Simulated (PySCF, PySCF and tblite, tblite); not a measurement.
**C9H16: conformers and averaged spectra**

Which conformers does C9H16 (`CC(C)C1CC2(CC2)C1`) populate, and what do their averaged NMR parameters look like?

Programs: PySCF 2.14.0 with density-fitted response routines of our own, and tblite 0.8.0. All values are computed, except where a source is named. Atoms count from 0 throughout.

## Step 1: The molecule as given

25 atoms, charge 0, multiplicity 1; geometry from: MMFF94s geometry.

Bonds of the start (Å): C0–C1 1.52, C0–H10 1.11, C0–H11 1.10, C0–H9 1.09, C1–C2 1.51, C1–C3 1.54, C1–H12 1.10, C2–H13 1.10, C2–H14 1.10, C2–H15 1.08, C3–C4 1.55, C3–C8 1.56, C3–H16 1.10, C4–C5 1.47, C4–H17 1.10, C4–H18 1.10, C5–C6 1.50, C5–C7 1.50, C5–C8 1.48, C6–C7 1.51, C6–H19 1.08, C6–H20 1.09, C7–H21 1.08, C7–H22 1.09 and more.

## Step 2: GFN2-xTB relaxation, conformer 1

Job settings and geometry (Å):

```
{"job": {"xc": "GFN2-xTB", "basis": "xTB", "kind": "relax"}, "charge": 0, "multiplicity": 1}
C     -2.442700     0.382000     1.219700
C     -1.707400    -0.304400     0.073800
C     -2.466100    -0.162700    -1.222700
C     -0.306600     0.307200    -0.074000
C      0.680200    -0.440300    -1.000400
C      1.704000    -0.094500    -0.000300
C      2.893500     0.798600    -0.210800
C      3.088100    -0.660600     0.120100
C      0.706800     0.022800     1.083500
H     -1.929900     0.255100     2.177000
H     -3.460900    -0.032500     1.333600
H     -2.548800     1.457900     1.039600
H     -1.627600    -1.375800     0.330300
H     -2.565900     0.892800    -1.517500
H     -3.485400    -0.571200    -1.133100
H     -1.969800    -0.679800    -2.031300
H     -0.366300     1.377300    -0.300400
H      0.506200    -1.521000    -1.113600
H      0.786100     0.008200    -1.995600
H      3.124000     1.125300    -1.208700
H      3.133000     1.525300     0.566800
H      3.433500    -1.313900    -0.674100
H      3.458100    -0.913700     1.114500
H      0.817400     0.841400     1.791700
H      0.535700    -0.899400     1.640900
```

The run is started by

```
> OMP_NUM_THREADS=1 python ens_run.py task.json out
```

The driver reads the study from task.json and runs its stages one after another.

Log:

```text
step      E/eV     max force
  0    -745.52807    2.662
  1    -745.66003    0.889
  2    -745.69296    0.568
  3    -745.71437    0.225
  4    -745.72141    0.191
  5    -745.72571    0.167
  6    -745.72984    0.192
  7    -745.73292    0.161
  8    -745.73603    0.154
  9    -745.73845    0.110
 10    -745.74000    0.064
 11    -745.74091    0.062
 12    -745.74165    0.062
 13    -745.74236    0.088
 14    -745.74304    0.077
 15    -745.74368    0.071
 16    -745.74434    0.073
 17    -745.74503    0.061
 18    -745.74575    0.075
 19    -745.74654    0.086
 20    -745.74748    0.085
 21    -745.74862    0.070
 22    -745.74991    0.109
 23    -745.75123    0.126
 24    -745.75244    0.100
 25    -745.75347    0.092
 26    -745.75436    0.062
 27    -745.75523    0.051
 28    -745.75625    0.069
 29    -745.75759    0.097
 30    -745.75944    0.110
 31    -745.76197    0.117
 32    -745.76528    0.137
 33    -745.76919    0.143
 34    -745.77335    0.191
 35    -745.77713    0.173
 36    -745.77993    0.108
 37    -745.78178    0.078
 38    -745.78285    0.095
 39    -745.78347    0.087
 40    -745.78394    0.075
 41    -745.78447    0.075
 42    -745.78513    0.051
 43    -745.78545    0.044
 44    -745.78591    0.040
 45    -745.78591    0.040
 46    -745.78612    0.034
 47    -745.78665    0.051
 48    -745.78681    0.054
 49    -745.78722    0.042
 50    -745.78739    0.033
 51    -745.78759    0.035
 52    -745.78779    0.028
 53    -745.78804    0.039
 54    -745.78828    0.040
 55    -745.78848    0.028
 56    -745.78861    0.021
 57    -745.78869    0.017
 58    -745.78874    0.014
 59    -745.78878    0.014
 60    -745.78881    0.010
 61    -745.78883    0.011
 62    -745.78886    0.012
 63    -745.78889    0.019
 64    -745.78892    0.022
 65    -745.78897    0.017
 66    -745.78902    0.016
 67    -745.78908    0.016
 68    -745.78915    0.025
 69    -745.78922    0.028
 70    -745.78930    0.020
 71    -745.78936    0.019
 72    -745.78942    0.015
 73    -745.78946    0.021
 74    -745.78950    0.018
 75    -745.78953    0.011
 76    -745.78956    0.011
 77    -745.78959    0.013
 78    -745.78962    0.015
 79    -745.78966    0.015
 80    -745.78969    0.015
 81    -745.78971    0.010
 82    -745.78973    0.009
 83    -745.78974    0.009
 84    -745.78976    0.011
 85    -745.78978    0.012
 86    -745.78980    0.010
 87    -745.78983    0.011
 88    -745.78985    0.009
 89    -745.78987    0.009
 90    -745.78988    0.007
 91    -745.78989    0.008
 92    -745.78990    0.007
 93    -745.78991    0.011
 94    -745.78993    0.013
 95    -745.78995    0.010
 96    -745.78998    0.013
 97    -745.79001    0.015
 98    -745.79005    0.014
 99    -745.79011    0.017
100    -745.79016    0.016
101    -745.79022    0.015
102    -745.79028    0.017
103    -745.79035    0.019
104    -745.79043    0.023
105    -745.79050    0.022
106    -745.79055    0.015
107    -745.79058    0.014
108    -745.79063    0.015
109    -745.79068    0.022
110    -745.79073    0.020
111    -745.79077    0.012
112    -745.79080    0.010
113    -745.79081    0.009
114    -745.79083    0.009
115    -745.79084    0.008
116    -745.79085    0.007
117    -745.79086    0.005
118    -745.79086    0.005
119    -745.79087    0.004
```

Relaxing gained 0.263 eV and moved the atoms by 0.35 Å on average (rms).

## Step 3: GFN2-xTB relaxation, conformer 2

Job settings and geometry (Å):

```
{"job": {"xc": "GFN2-xTB", "basis": "xTB", "kind": "relax"}, "charge": 0, "multiplicity": 1}
C     -2.124400     0.928000    -0.838500
C     -1.772200     0.267500     0.475700
C     -2.555100    -1.035100     0.660800
C     -0.270800    -0.034200     0.613000
C      0.769000     1.089200     0.421200
C      1.635300     0.016200    -0.129700
C      2.941900    -0.439200     0.446900
C      2.900200     0.197100    -0.912000
C      0.487000    -0.846500    -0.473300
H     -3.212000     1.139100    -0.871800
H     -1.893100     0.296600    -1.698600
H     -1.616800     1.881500    -0.961900
H     -2.058400     0.946100     1.306500
H     -2.338000    -1.502100     1.619000
H     -2.325600    -1.747700    -0.125400
H     -3.643700    -0.834200     0.631700
H     -0.116800    -0.502600     1.615700
H      0.515600     1.849800    -0.326900
H      1.097900     1.587700     1.338600
H      3.382100     0.133700     1.266000
H      3.129200    -1.501200     0.511200
H      3.296700     1.195100    -1.022300
H      3.059400    -0.439500    -1.764000
H      0.570700    -1.921000    -0.274900
H      0.131000    -0.700100    -1.497900
```

Log:

```text
step      E/eV     max force
  0    -745.51535    2.347
  1    -745.60146    0.779
  2    -745.62152    0.312
  3    -745.63510    0.255
  4    -745.64107    0.166
  5    -745.64491    0.132
  6    -745.64921    0.150
  7    -745.65225    0.138
  8    -745.65464    0.105
  9    -745.65664    0.089
 10    -745.65830    0.085
 11    -745.65942    0.075
 12    -745.66021    0.057
 13    -745.66091    0.076
 14    -745.66163    0.067
 15    -745.66236    0.072
 16    -745.66305    0.063
 17    -745.66369    0.060
 18    -745.66436    0.072
 19    -745.66510    0.077
 20    -745.66600    0.069
 21    -745.66711    0.059
 22    -745.66840    0.097
 23    -745.66969    0.105
 24    -745.67076    0.077
 25    -745.67159    0.077
 26    -745.67234    0.050
 27    -745.67317    0.056
 28    -745.67416    0.068
 29    -745.67542    0.085
 30    -745.67712    0.089
 31    -745.67937    0.102
 32    -745.68201    0.123
 33    -745.68450    0.126
 34    -745.68644    0.100
 35    -745.68798    0.075
 36    -745.68957    0.079
 37    -745.69148    0.116
 38    -745.69347    0.149
 39    -745.69518    0.127
 40    -745.69655    0.081
 41    -745.69779    0.097
 42    -745.69906    0.092
 43    -745.70041    0.126
 44    -745.70170    0.153
 45    -745.70299    0.098
 46    -745.70422    0.073
 47    -745.70542    0.086
 48    -745.70624    0.087
 49    -745.70749    0.136
 50    -745.70875    0.149
 51    -745.71019    0.104
 52    -745.71149    0.065
 53    -745.71266    0.091
 54    -745.71377    0.146
 55    -745.71528    0.159
 56    -745.71729    0.109
 57    -745.71871    0.064
 58    -745.71949    0.067
 59    -745.72018    0.046
 60    -745.72069    0.055
 61    -745.72129    0.053
 62    -745.72178    0.063
 63    -745.72229    0.063
 64    -745.72265    0.036
 65    -745.72265    0.036
 66    -745.72281    0.032
 67    -745.72322    0.026
 68    -745.72334    0.026
 69    -745.72352    0.024
 70    -745.72359    0.017
 71    -745.72365    0.020
 72    -745.72373    0.025
 73    -745.72382    0.025
 74    -745.72392    0.026
 75    -745.72401    0.019
 76    -745.72409    0.020
 77    -745.72416    0.019
 78    -745.72422    0.017
 79    -745.72426    0.013
 80    -745.72429    0.013
 81    -745.72431    0.010
 82    -745.72434    0.013
 83    -745.72436    0.011
 84    -745.72438    0.010
 85    -745.72440    0.010
 86    -745.72442    0.013
 87    -745.72445    0.016
 88    -745.72448    0.014
 89    -745.72452    0.013
 90    -745.72456    0.013
 91    -745.72460    0.016
 92    -745.72465    0.016
 93    -745.72469    0.016
 94    -745.72474    0.013
 95    -745.72478    0.015
 96    -745.72482    0.019
 97    -745.72488    0.018
 98    -745.72493    0.018
 99    -745.72498    0.016
100    -745.72502    0.014
101    -745.72507    0.018
102    -745.72512    0.018
103    -745.72517    0.014
104    -745.72521    0.012
105    -745.72525    0.016
106    -745.72529    0.018
107    -745.72533    0.016
108    -745.72537    0.012
109    -745.72541    0.013
110    -745.72545    0.016
111    -745.72549    0.019
112    -745.72554    0.019
113    -745.72557    0.012
114    -745.72560    0.013
115    -745.72564    0.013
116    -745.72568    0.017
117    -745.72572    0.014
118    -745.72576    0.012
119    -745.72579    0.011
120    -745.72582    0.017
121    -745.72586    0.020
122    -745.72592    0.017
123    -745.72598    0.016
124    -745.72604    0.020
125    -745.72613    0.026
126    -745.72623    0.031
127    -745.72633    0.026
128    -745.72642    0.023
129    -745.72648    0.021
130    -745.72654    0.017
131    -745.72660    0.019
132    -745.72666    0.021
133    -745.72671    0.019
134    -745.72675    0.020
135    -745.72678    0.014
136    -745.72680    0.017
137    -745.72683    0.013
138    -745.72685    0.012
139    -745.72686    0.009
140    -745.72688    0.008
141    -745.72689    0.006
142    -745.72689    0.007
143    -745.72690    0.007
144    -745.72691    0.008
145    -745.72692    0.008
146    -745.72693    0.007
147    -745.72693    0.007
148    -745.72694    0.005
149    -745.72695    0.005
150    -745.72695    0.005
151    -745.72695    0.005
152    -745.72696    0.004
153    -745.72696    0.006
154    -745.72697    0.006
155    -745.72697    0.006
156    -745.72698    0.006
157    -745.72699    0.005
158    -745.72699    0.004
159    -745.72700    0.004
160    -745.72700    0.003
```

The energy fell by 0.212 eV, and the atoms moved 0.63 Å (root mean square).

## Step 4: Shieldings, conformer 1: KT2/pcSseg-1 in methanol

Job settings and geometry (Å):

```
{"job": {"xc": "KT2", "basis": "pcSseg-1", "solvent": "methanol", "kind": "nmr", "pop": true}, "charge": 0, "multiplicity": 1}
C     -2.454965     0.230337     1.255282
C     -1.641713    -0.324495     0.087581
C     -2.478469    -0.312979    -1.190174
C     -0.364266     0.487095    -0.104972
C      0.668598    -0.076352    -1.104863
C      1.725408     0.007459    -0.016864
C      3.101717     0.568559    -0.152819
C      2.906556    -0.886762     0.170073
C      0.688111     0.399146     1.021534
H     -1.868852     0.227122     2.170799
H     -3.348090    -0.369173     1.416247
H     -2.761485     1.253757     1.048795
H     -1.361991    -1.359814     0.314892
H     -2.782339     0.703234    -1.433079
H     -3.373888    -0.917475    -1.064345
H     -1.910670    -0.709406    -2.028153
H     -0.627039     1.521958    -0.333701
H      0.455803    -1.098534    -1.417799
H      0.852633     0.532927    -1.988541
H      3.455892     0.829409    -1.139338
H      3.469289     1.218361     0.627856
H      3.125453    -1.612636    -0.599143
H      3.142747    -1.224254     1.168418
H      0.885639     1.326990     1.556514
H      0.484986    -0.390329     1.744934
```

Log:

```text
coarse grid: 19696 points
cycle   1  E = -358.6179808525  dE =  8.631e-01  |g| = 6.449e-01  |ddm| = 4.422e+00
cycle   2  E = -358.4954190796  dE =  1.226e-01  |g| = 9.330e-01  |ddm| = 1.621e+00
cycle   3  E = -358.7410312590  dE = -2.456e-01  |g| = 7.915e-02  |ddm| = 1.050e+00
cycle   4  E = -358.7422722677  dE = -1.241e-03  |g| = 3.403e-02  |ddm| = 1.119e-01
cycle   5  E = -358.7425471379  dE = -2.749e-04  |g| = 5.207e-03  |ddm| = 3.137e-02
cycle   6  E = -358.7425512352  dE = -4.097e-06  |g| = 3.248e-03  |ddm| = 7.704e-03
cycle   7  E = -358.7425538301  dE = -2.595e-06  |g| = 2.870e-04  |ddm| = 3.035e-03
final grid: 186824 points
cycle   8  E = -358.7459670074  dE = -3.755e-04  |g| = 1.570e-02  |ddm| = 8.888e-02
cycle   9  E = -358.7458923721  dE =  7.464e-05  |g| = 2.242e-02  |ddm| = 3.609e-02
cycle  10  E = -358.7460300592  dE = -1.377e-04  |g| = 1.866e-03  |ddm| = 2.429e-02
cycle  11  E = -358.7460307880  dE = -7.289e-07  |g| = 7.346e-04  |ddm| = 2.346e-03
cycle  12  E = -358.7460309149  dE = -1.269e-07  |g| = 1.139e-04  |ddm| = 6.168e-04
cycle  13  E = -358.7460309173  dE = -2.376e-09  |g| = 6.259e-05  |ddm| = 1.611e-04
cycle  14  E = -358.7460309182  dE = -9.695e-10  |g| = 3.922e-06  |ddm| = 5.779e-05
converged SCF energy = -358.7460309182

GIAO shielding tensors (ppm)
atom      isotropic    diamagn.    paramagn.     s11        s22        s33       span
  0 C      164.830     248.548     -83.718    149.422    157.136    187.931     38.508
  1 C      142.037     246.255    -104.218    126.172    143.047    156.893     30.721
  2 C      164.827     248.535     -83.708    149.342    157.192    187.946     38.604
  3 C      145.869     252.266    -106.398    135.608    139.851    162.146     26.539
  4 C      146.302     249.822    -103.520    130.234    136.120    172.550     42.316
  5 C      169.937     250.807     -80.871    133.574    155.673    220.563     86.990
  6 C      168.530     255.399     -86.868    135.589    173.356    196.645     61.056
  7 C      170.379     253.506     -83.128    137.312    175.281    198.543     61.231
  8 C      146.313     249.822    -103.510    130.218    136.136    172.583     42.365
  9 H       30.307      31.459      -1.153     25.230     30.110     35.580     10.350
 10 H       30.618      29.270       1.348     26.481     27.792     37.582     11.101
 11 H       31.256      30.996       0.260     27.935     29.072     36.760      8.825
 12 H       30.175      34.340      -4.165     27.718     29.226     33.582      5.864
 13 H       31.256      30.997       0.259     27.928     29.082     36.759      8.831
 14 H       30.619      29.264       1.354     26.478     27.798     37.581     11.102
 15 H       30.305      31.450      -1.145     25.233     30.090     35.590     10.357
 16 H       29.656      35.632      -5.976     26.256     30.519     32.192      5.936
 17 H       29.489      33.729      -4.240     25.101     30.082     33.285      8.185
 18 H       29.250      33.157      -3.907     25.022     28.635     34.092      9.070
 19 H       31.116      31.384      -0.269     26.147     27.871     39.328     13.181
 20 H       31.129      31.387      -0.258     26.151     27.888     39.348     13.197
 21 H       31.309      31.086       0.224     26.491     27.925     39.512     13.021
 22 H       31.296      31.081       0.214     26.487     27.909     39.491     13.004
 23 H       29.248      33.158      -3.910     25.012     28.642     34.091      9.079
 24 H       29.490      33.726      -4.236     25.102     30.074     33.292      8.190
```

Wall time 40 s (1 thread of INTEL XEON PLATINUM 8581C at 2.10GHz, shared host); peak memory 0.94 GiB.

Key values: HOMO -6.26 eV, LUMO 0.74 eV; dipole 0.28 D.

## Step 5: Single-point energy, conformer 1: PBE0/def2-SVP in methanol

Changed since step 4:

```diff
@@ -1,2 +1,2 @@
-{"job": {"xc": "KT2", "basis": "pcSseg-1", "solvent": "methanol", "kind": "nmr", "pop": true}, "charge": 0, "multiplicity": 1}
+{"job": {"xc": "PBE0", "basis": "def2-SVP", "solvent": "methanol", "kind": "sp"}, "charge": 0, "multiplicity": 1}
 C     -2.454965     0.230337     1.255282
```

Log:

```text
coarse grid: 19696 points
cycle   1  E = -351.7529022588  dE =  1.089e+00  |g| = 4.400e-01  |ddm| = 5.050e+00
cycle   2  E = -351.7531236442  dE = -2.214e-04  |g| = 4.595e-01  |ddm| = 1.177e+00
cycle   3  E = -351.8107191952  dE = -5.760e-02  |g| = 2.929e-02  |ddm| = 6.147e-01
cycle   4  E = -351.8108097722  dE = -9.058e-05  |g| = 2.215e-02  |ddm| = 5.671e-02
cycle   5  E = -351.8109259230  dE = -1.162e-04  |g| = 2.943e-03  |ddm| = 2.668e-02
cycle   6  E = -351.8109278670  dE = -1.944e-06  |g| = 8.197e-04  |ddm| = 3.817e-03
final grid: 186824 points
cycle   7  E = -351.8670165182  dE = -7.362e-05  |g| = 9.854e-03  |ddm| = 7.943e-02
cycle   8  E = -351.8670113900  dE =  5.128e-06  |g| = 1.085e-02  |ddm| = 2.682e-02
cycle   9  E = -351.8670432660  dE = -3.188e-05  |g| = 6.488e-04  |ddm| = 1.422e-02
cycle  10  E = -351.8670433545  dE = -8.849e-08  |g| = 2.251e-04  |ddm| = 9.520e-04
cycle  11  E = -351.8670433666  dE = -1.208e-08  |g| = 3.595e-05  |ddm| = 2.798e-04
cycle  12  E = -351.8670433669  dE = -2.550e-10  |g| = 1.797e-05  |ddm| = 6.299e-05
converged SCF energy = -351.8670433669
```

It took 17 s on 1 thread of INTEL XEON PLATINUM 8581C at 2.10GHz, shared host; peak memory 0.97 GiB.

Key values: HOMO -7.43 eV, LUMO 1.98 eV; dipole 0.26 D.

## Step 6: Shieldings, conformer 2: KT2/pcSseg-1 in methanol

Job settings and geometry (Å):

```
{"job": {"xc": "KT2", "basis": "pcSseg-1", "solvent": "methanol", "kind": "nmr", "pop": false}, "charge": 0, "multiplicity": 1}
C     -1.663515     0.793064    -1.047626
C     -1.710265     0.277039     0.389788
C     -2.729234    -0.856692     0.501953
C     -0.351245    -0.186906     0.921852
C      0.773874     0.870368     0.948844
C      1.583362    -0.004466     0.007073
C      3.062888    -0.203453     0.011287
C      2.390982     0.451390    -1.163161
C      0.512525    -1.081987     0.006664
H     -2.602353     1.284735    -1.293543
H     -1.521251    -0.023538    -1.750660
H     -0.857759     1.508071    -1.186142
H     -2.037499     1.101614     1.035919
H     -2.845306    -1.171194     1.536901
H     -2.403778    -1.714982    -0.081805
H     -3.699845    -0.535992     0.130443
H     -0.511790    -0.636984     1.904193
H      0.499894     1.846681     0.551583
H      1.229280     1.011875     1.928806
H      3.661541     0.413541     0.665074
H      3.445717    -1.205584    -0.113739
H      2.534955     1.512426    -1.305820
H      2.318394    -0.106513    -2.085189
H      0.822474    -2.019851     0.466969
H      0.087019    -1.298520    -0.970529
```

Log:

```text
coarse grid: 19696 points
cycle   1  E = -358.6162284023  dE =  8.627e-01  |g| = 6.474e-01  |ddm| = 4.436e+00
cycle   2  E = -358.4830458811  dE =  1.332e-01  |g| = 9.577e-01  |ddm| = 1.645e+00
cycle   3  E = -358.7391155126  dE = -2.561e-01  |g| = 9.376e-02  |ddm| = 1.090e+00
cycle   4  E = -358.7409217589  dE = -1.806e-03  |g| = 3.510e-02  |ddm| = 1.335e-01
cycle   5  E = -358.7412102393  dE = -2.885e-04  |g| = 6.652e-03  |ddm| = 3.381e-02
cycle   6  E = -358.7412188135  dE = -8.574e-06  |g| = 3.222e-03  |ddm| = 9.343e-03
cycle   7  E = -358.7412213160  dE = -2.503e-06  |g| = 5.061e-04  |ddm| = 3.150e-03
final grid: 186824 points
cycle   8  E = -358.7440055425  dE = -3.632e-04  |g| = 1.575e-02  |ddm| = 8.305e-02
cycle   9  E = -358.7439198676  dE =  8.567e-05  |g| = 2.344e-02  |ddm| = 3.783e-02
cycle  10  E = -358.7440687469  dE = -1.489e-04  |g| = 2.068e-03  |ddm| = 2.597e-02
cycle  11  E = -358.7440696491  dE = -9.021e-07  |g| = 7.360e-04  |ddm| = 2.578e-03
cycle  12  E = -358.7440697763  dE = -1.272e-07  |g| = 1.321e-04  |ddm| = 6.472e-04
cycle  13  E = -358.7440697799  dE = -3.611e-09  |g| = 6.281e-05  |ddm| = 1.820e-04
cycle  14  E = -358.7440697809  dE = -9.647e-10  |g| = 6.421e-06  |ddm| = 5.893e-05
converged SCF energy = -358.7440697809

GIAO shielding tensors (ppm)
atom      isotropic    diamagn.    paramagn.     s11        s22        s33       span
  0 C      170.613     251.308     -80.695    160.774    161.728    189.337     28.563
  1 C      149.483     246.526     -97.043    140.324    149.386    158.737     18.413
  2 C      163.086     248.230     -85.143    141.738    158.197    189.325     47.587
  3 C      148.730     252.032    -103.302    138.280    146.272    161.637     23.357
  4 C      148.519     250.148    -101.629    126.987    142.474    176.095     49.108
  5 C      168.908     251.583     -82.675    135.948    150.732    220.043     84.095
  6 C      169.457     256.037     -86.580    137.789    174.052    196.531     58.742
  7 C      168.600     251.947     -83.347    133.809    174.571    197.420     63.611
  8 C      155.269     249.727     -94.458    137.198    145.574    183.035     45.836
  9 H       30.604      30.212       0.391     26.152     28.076     37.582     11.430
 10 H       30.800      33.063      -2.263     27.546     29.589     35.264      7.719
 11 H       30.205      33.697      -3.492     24.989     29.994     35.631     10.642
 12 H       29.927      32.556      -2.629     26.718     27.547     35.517      8.798
 13 H       30.680      29.885       0.795     26.026     28.152     37.862     11.835
 14 H       30.907      31.219      -0.312     27.229     30.222     35.271      8.042
 15 H       30.589      28.658       1.932     25.855     28.393     37.519     11.664
 16 H       29.067      34.660      -5.594     23.883     29.869     33.448      9.565
 17 H       29.596      33.567      -3.970     26.511     28.609     33.668      7.157
 18 H       29.033      32.254      -3.221     24.993     27.635     34.470      9.477
 19 H       31.182      31.295      -0.113     26.037     27.872     39.638     13.601
 20 H       31.174      31.497      -0.323     26.026     27.984     39.513     13.487
 21 H       31.230      30.962       0.268     27.015     27.466     39.209     12.194
 22 H       31.252      31.195       0.057     27.046     27.612     39.100     12.054
 23 H       29.363      32.535      -3.172     24.821     28.320     34.949     10.128
 24 H       29.498      34.076      -4.578     25.919     29.608     32.965      7.046
```

Run time: 35 s. Hardware: 1 thread of INTEL XEON PLATINUM 8581C at 2.10GHz, shared host; peak memory 0.97 GiB.

In short: HOMO -6.27 eV, LUMO 0.66 eV; dipole 0.35 D.

(Part 1 of 2 ends here.)

Hardware used for the timed runs behind this: one thread of Intel Xeon Platinum 8581C. The machines were shared with other jobs.
